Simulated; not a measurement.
**Ionisation of Bk³⁺: one atom, several choices of relativity**

One table from this session's results is given with a row withheld; the runs are named, their logs left out.

The numbers are computed with a radial shooting solver on a logarithmic mesh, Libxc functionals (Kohn-Sham, PBEsol, spin-unpolarised, spherical densities), except any that are marked as measured or tabulated.

**Starting point**

* element: berkelium (Z = 97)
* charge: +3
* electrons: 94
* configuration: [Rn] 5f8
* ion: Bk⁴⁺, [Rn] 5f7
* choices: non-relativistic; scalar-relativistic; Dirac, 2j+1 shares; Dirac, low j first; scalar-relativistic, finite nucleus; Dirac, 2j+1 shares, finite nucleus; Dirac, c × 10; Dirac, c × 2; Dirac, c × 3

The first run:

Input:

```text
Z 97
configuration [Rn] 5f8 7s0 6d0
relativity non-relativistic
functional pbe_sol,pbe_sol
spin unpolarised
nucleus point
```

Steps of the session up to this table: non-relativistic: Bk³⁺.

One of the session's tables, all rows but one given; the rest of the session is left out.

It belongs to the step «non-relativistic: Bk³⁺». From the orbitals of this run (lengths in bohr):

```
level     <r>  outermost maximum (interpolated)  90 % within  nodes
   5s  0.6934                             0.661        0.975      4
   5p  0.7193                             0.678         1.02      3
   5d       ?                                 ?            ?      ?
   6s   1.543                              1.41         2.19      5
   6p   1.714                              1.54         2.45      4
   5f   1.074                             0.851         1.68      1
   6d   2.301                              1.97         3.39      3
   7s   3.452                              3.23         4.84      6
```

Estimate the missing values for 5d.

The run gave: <r>: 0.7887; outermost maximum (interpolated): 0.720; 90 % within: 1.14; nodes: 2. In the column «<r>» it lies between 5p (0.7193) and 5f (1.074).

To keep in mind: Spin polarisation and multiplet splitting of open shells are left out at every level.

Cost: 18 timed runs behind this took 0.19 to 0.31 s of wall time each (median 0.28 s), on one thread (processor not recorded).
